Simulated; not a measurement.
# YbP (WC type): the equilibrium volume

Aim: the volume at which the pressure of YbP (WC type) vanishes. The cell was built by placing the elements on the sites of a structure type; the runs don't test whether it is the stable form.

Program: an electronic-structure code. Level of theory: DFT r²SCAN, scalar-relativistic, plane waves, PAW (the target; the first runs use scalar-relativistic PBE). These are calculated values, not measurements.

3 further runs of the same task are left out: 3 that didn't finish. Runs told in other sessions of the task aren't counted.

**1. The starting structure**

Symmetry: P-6m2, No. 187, hexagonal system. The conventional cell has a = 3.741 Å, b = 3.741 Å, c = 3.651 Å, α = 90.00°, β = 90.00°, γ = 120.00°. Yb (site symmetry -6m2) has 6 P at 2.83 Å in its first shell of neighbours. P (site symmetry -6m2) is surrounded by 6 Yb at 2.83 Å.

As a file:

```cif
data_structure
_symmetry_space_group_name_H-M 'P 1'
_symmetry_Int_Tables_number 1
_cell_length_a 3.7410
_cell_length_b 3.7410
_cell_length_c 3.6510
_cell_angle_alpha 90.000
_cell_angle_beta 90.000
_cell_angle_gamma 120.000
_cell_volume 44.25
loop_
_atom_site_label
_atom_site_type_symbol
_atom_site_fract_x
_atom_site_fract_y
_atom_site_fract_z
_atom_site_occupancy
Yb1 Yb 0.00000 0.00000 0.00000 1
P1 P 0.66667 0.33333 0.50000 1
```

Starting moments: Yb 1.00 μB.

**2. Relaxing cell and atoms (PBE, 6×6×6 mesh)**

The input, input.yaml:

```yaml
crystal:
  lattice:
    - [3.7410118786, 0.0, 0.0]
    - [-1.8705059393, 3.2398113227, 0.0]
    - [0.0, 0.0, 3.6510422483]
  atoms:
    - { symbol: Yb, position: [0.0, 0.0, 0.0], spin: 1.0 }
    - { symbol: P, position: [0.6666666667, 0.3333333333, 0.5] }
basis:
  ecutwfc: 420
  ecutrho_ratio: 4
kpoints:
  mp_grid: { grid: [6, 6, 6] }
hamiltonian:
  xc: pbe
scf:
  occupations: { method: gaussian, width: 0.05 }
output:
  forces: true
  stress: true
  eigenvalues: true
  populations: true
magnetization:
  spin_polarized: true
relax:
  f_tol: 0.03
  max_steps: 60
  cell: { stress_tol: 0.3 }
```

On the command line:

```
dft run input.yaml --threads 2 --pin off --max-ram 2662MiB --backend cpu --events-out ev --progress --plain --runs-dir out
```

The log of the run:

```text
Warning: where an SCF of this run starts from atoms to list the orders of its open shells, Yb (site 0, from 0) starts with 0.44 μB on its 4f shell and 0.44 μB on its 5d shell, in the place of the 1.00 μB that the deck gives it: its open shells can hold no more by Hund's first rule. To start from spheres of the given moment, type scf.initial_density.shell_occupations: []
Warning: RAYON_NUM_THREADS=2 ignored (pool sized by the plan → 2); use --threads N
Yb: projections on atomic orbitals take those of the free atom [Kr 4d10] 4f14 5s2 5p6 5d0 6s2, of charge +0.00 (hamiltonian.pseudopotentials.projection_atoms); the dataset's partial waves leave at most 1.5e-4 of an orbital's norm unspanned inside its sphere
Engine: dft, aarch64-unknown-linux-gnu
Pseudopotentials: kind: paw
Pseudopotential: Yb, paw, valence charge 24, recommended cutoff 420 eV (normal), Yb.paw
Pseudopotential: P, paw, valence charge 5, recommended cutoff 420 eV (normal), P.paw
Functional definition: PBE
  parameter kappa = 0.804
  parameter beta = 0.06672455060314922
  exchange = pbe_x(kappa = kappa, mu = beta*pi^2/3)
  correlation = pbe_c(beta = beta)
Crystal: 2 atoms, lattice volume = 44.251 Å³
Basis set: ecut = 420 eV, 877 PW (Γ), exchange–correlation on 54×54×50 points (8 copies of the dense FFT grid, shifted against one another)
Bands: 19, of which v1, the nominal top of the filled ones, is band 15 counted from 1 (14 counted from 0)
Symmetry: 12 space group operations
Space group: P-6m2 (ITA 187), of the structure as read, at distance tolerance 3.5e-5 Å
Magnetic group: BNS 187.209 (UNI 1439), of the structure as read, at distance tolerance 3.5e-5 Å
k-points: 28 of 216 (time reversal used)
Non-local potential: Yb, projectors of the file, l = 0: 3, l = 1: 2, l = 2: 2, l = 3: 3
Non-local potential: P, projectors of the file, l = 0: 2, l = 1: 2, l = 2: 2
PAW form: soft (Blöchl's): semilocal exchange-correlation on the pseudo side does not see the compensation charge
PAW one-centre angular grid: Yb, 590 points (default); XC on 64 Gauss nodes
PAW one-centre angular grid: P, 110 points (default); XC on 64 Gauss nodes
Initial density: superposition of atomic densities (chi_scale 0.1, normalization cell)
Starting moments: Σ|m| = 1 μB on 1 of 2 sites
Initial wavefunctions: pseudopotential atomic-orbital guess
Functional: x = pbe(κ = 0.804, μ = 0.2195149727645171), c = pbe(β = 0.06672455060314922)
SCF iter   1: F=—  HF=-14552.862824 eV  |F-HF|=—  |Δ(HF+E_count)|=         —  Δρ=4.32e-2 (↑4.32e-2 ↓1.78e-2)  dr2=1.74e0  dr2_m=1.92e-1  M=0.241 μB ∫|m|=0.241 μB  β_m=0.30  ethr=3.10e-3  ⟨swp⟩=5.3  Hψ=5407  notcnv=0
Mixer restart at iter 1: flushing history
preconditioner: auto → none  [metal: Δε(μ)=0.022 eV  Ē_g=10.768 eV  σ=0.050 eV  W_gap=0.24  n_scr=8 (ndim 8)  ℏωp=29.0 eV  f_vac=0.000  D(μ)=2.98/eV (n_scr^D=28)  sad-step TF]
SCF iter   2: F=—  HF=-14552.743236 eV  |F-HF|=—  |Δ(HF+E_count)|=   1.20e-1  Δρ=2.69e-2 (↑2.69e-2 ↓1.71e-2)  dr2=7.71e-1  dr2_m=1.20e-1  M=0.201 μB ∫|m|=0.201 μB  β_m=0.49  ethr=3.10e-3  ⟨swp⟩=2.9  Hψ=2279  notcnv=0  defer=15
SCF iter   3: F=—  HF=-14552.616571 eV  |F-HF|=—  |Δ(HF+E_count)|=   1.27e-1  Δρ=1.97e-2 (↑1.97e-2 ↓5.64e-3)  dr2=1.93e-1  dr2_m=3.03e-2  M=0.126 μB ∫|m|=0.126 μB  β_m=0.45  ethr=2.66e-3  ⟨swp⟩=3.0  Hψ=2420  notcnv=0  defer=15
SCF iter   4: F=—  HF=-14552.529615 eV  |F-HF|=—  |Δ(HF+E_count)|=   8.70e-2  Δρ=4.37e-3 (↑4.37e-3 ↓3.94e-3)  dr2=4.70e-3  dr2_m=5.77e-3  M=0.073 μB ∫|m|=0.074 μB  β_m=0.62  ethr=6.66e-4  ⟨swp⟩=3.3  Hψ=2448  notcnv=0  defer=15
SCF iter   5: F=—  HF=-14552.533278 eV  |F-HF|=—  |Δ(HF+E_count)|=   3.66e-3  Δρ=2.38e-3 (↑4.87e-4 ↓2.38e-3)  dr2=1.57e-3  dr2_m=6.07e-4  M=0.027 μB ∫|m|=0.030 μB  β_m=0.81  ethr=1.62e-5  ⟨swp⟩=2.3  Hψ=2647  notcnv=0  defer=15
SCF iter   6: F=—  HF=-14552.538414 eV  |F-HF|=—  |Δ(HF+E_count)|=   5.14e-3  Δρ=4.43e-4 (↑4.43e-4 ↓4.22e-4)  dr2=3.49e-4  dr2_m=1.55e-6  M=0.003 μB ∫|m|=0.005 μB  β_m=0.72  ethr=5.41e-6  ⟨swp⟩=2.1  Hψ=2086  notcnv=0  defer=15
SCF iter   7: F=—  HF=-14552.538433 eV  |F-HF|=—  |Δ(HF+E_count)|=   1.90e-5  Δρ=2.26e-4 (↑1.33e-4 ↓2.26e-4)  dr2=5.11e-5  dr2_m=2.59e-6  M=0.004 μB ∫|m|=0.005 μB  β_m=0.86  ethr=1.20e-6  ⟨swp⟩=2.2  Hψ=1833  notcnv=0  defer=15
SCF iter   8: F=—  HF=-14552.538877 eV  |F-HF|=—  |Δ(HF+E_count)|=   4.44e-4  Δρ=1.98e-4 (↑4.81e-5 ↓1.98e-4)  dr2=2.03e-5  dr2_m=2.63e-6  M=0.002 μB ∫|m|=0.002 μB  β_m=0.93  ethr=1.76e-7  ⟨swp⟩=2.9  Hψ=2172  notcnv=0  defer=15
SCF iter   9: F=—  HF=-14552.538963 eV  |F-HF|=—  |Δ(HF+E_count)|=   8.62e-5  Δρ=2.08e-5 (↑2.08e-5 ↓1.99e-5)  dr2=2.10e-7  dr2_m=1.40e-7  M=-0.000 μB ∫|m|=0.000 μB  β_m=0.88  ethr=6.99e-8  ⟨swp⟩=3.1  Hψ=2211  notcnv=0  defer=15
SCF iter  10: F=—  HF=-14552.538963 eV  |F-HF|=—  |Δ(HF+E_count)|=   7.17e-7  Δρ=1.62e-5 (↑1.62e-5 ↓1.54e-5)  dr2=4.47e-7  dr2_m=1.14e-9  M=0.000 μB ∫|m|=0.000 μB  β_m=0.84  ethr=7.23e-10  ⟨swp⟩=2.8  Hψ=2195  notcnv=0  defer=15
SCF iter  11: F=—  HF=-14552.538963 eV  |F-HF|=—  |Δ(HF+E_count)|=   6.12e-7  Δρ=9.96e-6 (↑8.02e-6 ↓9.96e-6)  dr2=1.10e-7  dr2_m=8.37e-10  M=0.000 μB ∫|m|=0.000 μB  β_m=0.88  ethr=7.23e-10  ⟨swp⟩=2.0  Hψ=1867  notcnv=0  defer=15
SCF iter  12: F=—  HF=-14552.538964 eV  |F-HF|=—  |Δ(HF+E_count)|=   4.29e-7  Δρ=2.36e-6 (↑1.76e-6 ↓2.36e-6)  dr2=8.40e-9  dr2_m=4.99e-11  M=0.000 μB ∫|m|=0.000 μB  β_m=0.86  ethr=3.80e-10  ⟨swp⟩=2.8  Hψ=2088  notcnv=0  defer=15
SCF iter  13: F=-14552.538964 eV  HF=-14552.538964 eV  |F-HF|=7.61e-9  |Δ(HF+E_count)|=   1.94e-8  Δρ=2.01e-6 (↑2.01e-6 ↓1.81e-6)  dr2=6.22e-9  dr2_m=1.72e-11  M=-0.000 μB ∫|m|=0.000 μB  ethr=2.90e-11  ⟨swp⟩=5.1  Hψ=5377  notcnv=0
WARN: the starting moments were not kept: the SCF closed with an absolute magnetisation of 1.8e-5 μB, where they sum to 1 μB in size (1 site). That is at most 0.1 of that sum. Measured as dr2_m measures the in/out step, that magnetisation stands 2.8e-10 eV from none, at or under the dr2_threshold of 1.0e-7 eV: it is no larger than a step whose dr2_m would equal this threshold. The system may hold no moment; this SCF shows only that its start led to no more than that. To try another start: raise the starting moments (crystal.atoms[].spin, magnetization.per_species, magnetization.initial_magnetization, or on a non-collinear deck that types none of these the spinor_matrix: blocks that start its atoms; where the total moment is fixed, keep their sum and leave initial_magnetization as it is; typed ones take the place of any that the run laid by itself, positive ones on a crystal's lanthanoids without a Hubbard term where scf.initial_density.shell_occupations: [] is typed) or, if the notice of its spin-set hold's release reads "site moments contracting" or "site moments show no strong build", lengthen the hold (scf.mixing.spin_hold: { on: { confirm: 4 } }). Each may lead to a state that holds a moment. A second SCF, from the converged charge density, with the starting moments and any scf.initial_density.shell_occupations laid on it anew, would have followed, and was not run: the deck does not ask for one (magnetization.retry_lost_moments is false, the default). To let it run, set magnetization.retry_lost_moments: true and run the deck again, where that key's refused combinations let it; where memory then withholds it, that run's warning says so.
SCF 1 converged in 13 iterations: F = -14552.538964 eV  dr2 = 6.22e-9
relax step   1: F+E_penalty+E_count = -14552.53896374 eV  Δ(F+E_penalty+E_count) = +0.000e0 eV  max|allowed force component| = 9.483e-17 eV/Å  Δτ_max = 0.0000 Å  P = +2.584 GPa  Ω = 44.251 Å³  (13 SCF iters, dr2 threshold 1.00e-7 eV, accepted)
[... 20 lines left out ...]
relax step   2: F+E_penalty+E_count = -14552.58922398 eV  Δ(F+E_penalty+E_count) = -5.026e-2 eV  max|allowed force component| = 7.401e-17 eV/Å  Δτ_max = 0.0000 Å  P = -1.397 GPa  Ω = 47.672 Å³  energy of the carried Pulay correction = -4.341e-4 eV  (11 SCF iters, dr2 threshold 2.00e-7 eV, accepted)
[... 37 lines left out ...]
relax step   3: F+E_penalty+E_count = -14552.59920529 eV  Δ(F+E_penalty+E_count) = -9.981e-3 eV  max|allowed force component| = 1.388e-17 eV/Å  Δτ_max = 0.0000 Å  P = -0.453 GPa  Ω = 47.259 Å³  energy of the carried Pulay correction = -3.828e-4 eV  (24 SCF iters, dr2 threshold 2.00e-7 eV, accepted)
[... 14 lines left out ...]
relax step   4: F+E_penalty+E_count = -14552.60094023 eV  Δ(F+E_penalty+E_count) = -1.735e-3 eV  max|allowed force component| = 4.626e-18 eV/Å  Δτ_max = 0.0000 Å  P = +0.047 GPa  Ω = 47.046 Å³  energy of the carried Pulay correction = -3.561e-4 eV  (10 SCF iters, dr2 threshold 2.00e-7 eV, accepted)
[... 17 lines left out ...]
relax step   5: F+E_penalty+E_count = -14552.60141146 eV  Δ(F+E_penalty+E_count) = -4.712e-4 eV  max|allowed force component| = 1.850e-17 eV/Å  Δτ_max = 0.0000 Å  P = +0.048 GPa  Ω = 46.977 Å³  energy of the carried Pulay correction = -3.477e-4 eV  (11 SCF iters, dr2 threshold 2.00e-7 eV, accepted)
[... 13 lines left out ...]
relax step   6: F+E_penalty+E_count = -14552.60238247 eV  Δ(F+E_penalty+E_count) = -9.710e-4 eV  max|allowed force component| = 2.313e-17 eV/Å  Δτ_max = 0.0000 Å  P = +0.084 GPa  Ω = 46.977 Å³  stress off target by 1.29e-1 GPa  SCF on the basis re-selected at this cell (its energy is not comparable with the rows above)  (8 SCF iters)
basis re-selected at this cell: Δ(F+E_penalty+E_count) = -9.710e-4 eV, ΔP = +0.036 GPa vs the last step (what re-selecting the basis moved, of the pressure what is left beyond the Pulay correction that the steps carried, after the strain that the cell walked since its last selection, with what the two solves' SCF thresholds leave and, on support functions, any second-order correction that the steps lacked; it is no measure of the basis error at this ecutwfc). The dense FFT grid was sized anew with the basis: this SCF ran on 27×27×24 points, the steps before it on 27×27×25, so part of this shift can come from that change (see relax.cell in the input reference). This SCF's stress stands 1.29e-1 GPa from its target on what of the cell is left free (relax.cell.stress_tol is 3.00e-1 GPa) and its largest allowed force component is 2.31e-17 eV/Å (relax.f_tol is 3.00e-2 eV/Å): within both
SCF converged after 8 iterations
Magnetization: 0.5780 μB (14.7890 up, 14.2110 down)
Absolute magnetization: 0.5788 μB (∫|ρ↑−ρ↓|, with the PAW one-centre terms)
Spin contamination: 0.0011 ħ² per cell (⟨S²⟩ above its minimum at these occupations)
Per-site moments (μB) at R_I (Å): [(0.3981548262855966, 1.1818313675610153), (0.12046592342408124, 1.1818313675610153)]
Free energy (F): -14552.602382 eV
Harris-Foulkes:  -14552.602382 eV  (|F-HF|=1.16e-10)
Internal energy: -14552.597154 eV  (E = F + TS)
E sigma→0 (E₀):  -14552.599768 eV
Entropy (-TS):   -0.005229 eV (-2.614 meV/atom)
Fermi energy:    10.323470 eV
--- Per-component energies (eV) ---
  E_band       = 23.340189
  E_kinetic    = 431.532817
  E_local      = -6481.072521  (includes V_loc(G=0)·N_el)
  E_nonlocal   = 566.161168
  E_hartree    = 2824.953044
  E_xc         = -228.705941
  E_vxc        = -269.235041  (∫ρ·V_xc dr)
  E_paw        = -7912.953615  (= ΣΔE_a)
  E_vpaw       = 126.048670  (= ΣTr[D̂ρ^β])
  E_aug_tail   = 0.000006  (compensation charges beyond the density's cutoff)
  E_ewald      = -3752.512113
  E_smearing   = -0.005229  (= −TS)
  E_closure    = -0.000000  (closes the sum)
  Σ components = -14552.602382   (vs F -14552.602382, Δ=0.00e0)
--- Forces (eV/Å), atoms counted from 1 ---
  atom   1  Yb    -0.00000000    -0.00000000     0.00000000
  atom   2  P      0.00000000    -0.00000000     0.00000000
  max |Σ_I F_I| component: 8.33e-17 eV/Å
--- Stress (GPa, compression-positive) ---
        0.128606       0.000000       0.000000
        0.000000       0.128606      -0.000000
        0.000000      -0.000000      -0.005601
  P = ⅓ Tr σ = 0.0839 GPa (0.839 kbar)
--- Band table (eV; the first three rows and the last of 56) ---
  k-point 0 ↑: bands = ["-40.9230", "-13.1000", "-13.1000", "-12.9421", "0.0183", "9.3448", "9.3448", "9.6689", "9.6787", "9.6787", "9.7461", "9.8110", "9.8563", "9.8563", "11.4958", "11.8847", "13.7028", "16.2564", "16.2564"]
  k-point 1 ↑: bands = ["-40.9187", "-13.0884", "-13.0884", "-13.0537", "0.3636", "9.1713", "9.3404", "9.3404", "9.6937", "9.6937", "9.7538", "9.8114", "9.9758", "10.0515", "10.0515", "13.0454", "14.4413", "14.4413", "14.7159"]
  k-point 2 ↑: bands = ["-40.9101", "-13.2686", "-13.0650", "-13.0650", "1.2226", "7.0494", "9.3320", "9.3320", "9.7389", "9.7432", "9.7432", "9.8023", "9.8123", "10.4354", "10.4354", "13.4318", "13.4318", "15.1091", "16.0194"]
  k-point 27 ↓: bands = ["-40.7355", "-13.2036", "-13.0363", "-13.0194", "2.0335", "7.6941", "7.7720", "9.6950", "10.0041", "10.0130", "10.0502", "10.0625", "10.0736", "10.0807", "10.0838", "13.2717", "14.3057", "16.4559", "17.5188"]
--- Relaxed structure (5 steps of the walk, 5 accepted, 1 SCFs on fresh bases) ---
  F+E_penalty+E_count = -14552.60238247 eV   max|allowed force component| = 2.313e-17 eV/Å   (the final SCF, on the basis selected at the relaxed cell)
  cell:  # Å, volume = 46.9770 Å³
    - [3.9925326505143235, 4.3455665361611164e-33, 4.9338051245813194e-20]
    - [-1.9962663252571617, 3.457634700784222, -2.4669025622907184e-20]
    - [4.815149360482959e-20, -6.626652565558006e-34, 3.402968175691703]
  atoms:
    - { symbol: Yb, position: [-3.700743415524895e-17, -8.560187133350827e-33, -9.451066980395744e-35] }
    - { symbol: P, position: [0.6666666666666665, 0.33333333333333337, 0.5] }
--- Löwdin populations: 2 sites ---
  site symbol       q [e]    m [muB]
     0     Yb     23.8773     0.3948
     1      P      5.0713     0.1794
  spilling = 0.001772 (of n_electrons = 29.000000)
```

Wall time 27 s (2 threads of Arm Neoverse V2, shared host); peak memory 0.36 GiB.

Step by step:

```csv
step,energy from step 1 (meV/atom),largest force component (eV/Å),pressure (GPa),volume (Å³/atom)
1,0.0,0.000,2.58,22.126
2,-25.1,0.000,-1.40,23.836
3,-30.1,0.000,-0.45,23.630
4,-31.0,0.000,0.05,23.523
5,-31.2,0.000,0.05,23.489
6,-31.7,0.000,0.08,23.489
```

Step 1 is the start. Step 6 repeats the geometry before it on a plane-wave basis chosen anew for the final cell, which shifts the energy by -0.5 meV/atom.

In short: volume 23.489 Å³/atom, pressure 0.08 GPa, a metal on this mesh, spin moments in the atoms' spheres Yb 0.40; P 0.12 μB.

**3. First run at r²SCAN**

The input, input.yaml:

```yaml
crystal:
  lattice:
    - [3.9925326505, 0.0, 0.0]
    - [-1.9962663253, 3.4576347008, 0.0]
    - [0.0, 0.0, 3.4029681757]
  atoms:
    - { symbol: Yb, position: [0.0, 0.0, 0.0], spin: 1.0 }
    - { symbol: P, position: [0.6666666667, 0.3333333333, 0.5] }
basis:
  ecutwfc: 500
  ecutrho_ratio: 4
kpoints:
  mp_grid: { grid: [10, 10, 10] }
hamiltonian:
  xc: r2scan
scf:
  occupations: { method: gaussian, width: 0.05 }
output:
  forces: true
  stress: true
  eigenvalues: true
  populations: true
magnetization:
  spin_polarized: true
relax:
  f_tol: 0.02
  max_steps: 40
  cell: { stress_tol: 0.2, fix: [volume] }
```

On the command line:

```
dft run input.yaml --threads 2 --pin off --max-ram 2662MiB --backend cpu --events-out ev --progress --plain --runs-dir out
```

The log of the run (excerpt; [...] marks lines left out):

```text
Warning: where an SCF of this run starts from atoms to list the orders of its open shells, Yb (site 0, from 0) starts with 0.44 μB on its 4f shell and 0.44 μB on its 5d shell, in the place of the 1.00 μB that the deck gives it: its open shells can hold no more by Hund's first rule. To [...]
Warning: RAYON_NUM_THREADS=2 ignored (pool sized by the plan → 2); use --threads N
Yb: projections on atomic orbitals take those of the free atom [Kr 4d10] 4f14 5s2 5p6 5d0 6s2, of charge +0.00 (hamiltonian.pseudopotentials.projection_atoms); the dataset's partial waves leave at most 1.5e-4 of an orbital's norm unspanned inside its sphere
[...]
[... 1 set-up line as earlier in the session ...]
Pseudopotential: Yb, paw, valence charge 24, recommended cutoff 500 eV (meta_gga), Yb.paw
Pseudopotential: P, paw, valence charge 5, recommended cutoff 500 eV (meta_gga), P.paw
Functional definition: r2SCAN
[...]
Crystal: 2 atoms, lattice volume = 46.977 Å³
[...]
       -0.000000       0.000000      -0.132244
  P = ⅓ Tr σ = -0.1180 GPa (-1.180 kbar)
--- Band table (eV; the first three rows and the last of 168) ---
  k-point 0 ↑: bands = ["-42.5887", "-14.2074", "-14.2074", "-13.7971", "-0.5805", "9.0219", "9.0219", "9.3253", "9.5344", "9.7466", "9.7466", "9.8425", "9.8437", "9.8437", "11.6464", "12.4371", "14.1216", "16.4930", "16.4930"]
[...]
--- Relaxed structure (4 steps of the walk, 4 accepted, 1 SCFs on fresh bases) ---
  F+E_penalty+E_count = -14567.35744842 eV   max|allowed force component| = 4.163e-17 eV/Å   (the final SCF, on the basis selected at the relaxed cell)
  cell:  # Å, volume = 46.9770 Å³
    - [4.063738808975278, 2.938227732925814e-11, -1.2946264138297963e-18]
    - [-2.0318694045130847, 3.5193010429026166, 6.473132069230027e-19]
    - [-1.1034530888842534e-18, -1.90718364997679e-33, 3.284757156294884]
  atoms:
    - { symbol: Yb, position: [-3.7007434155248937e-17, -3.713386193724879e-34, -1.3235114727760004e-34] }
    - { symbol: P, position: [0.6666666666666666, 0.33333333333333337, 0.5] }
--- Löwdin populations: 2 sites ---
  site symbol       q [e]    m [muB]
     0     Yb     23.8168     0.3579
     1      P      5.1287     0.0372
  spilling = 0.001881 (of n_electrons = 29.000000)
```

Run time: 2.7 min. Hardware: 2 threads of Arm Neoverse V2, shared host; peak memory 0.61 GiB.

The steps of the relaxation:

```csv
step,energy from step 1 (meV/atom),largest force component (eV/Å),pressure (GPa),volume (Å³/atom)
1,0.0,0.000,-0.53,23.489
2,-9.8,0.000,0.02,23.489
3,-11.6,0.000,-0.14,23.489
4,-11.7,0.000,-0.12,23.489
5,-11.7,0.000,-0.12,23.489
```

Step 1 is the start. Step 5 repeats the geometry before it on a plane-wave basis chosen anew for the final cell, which leaves the energy as it was.

Read off: volume 23.489 Å³/atom, pressure -0.12 GPa, metallic, spin moments in the atoms' spheres Yb 0.37 μB.

(Continued in part 2 of 2.)
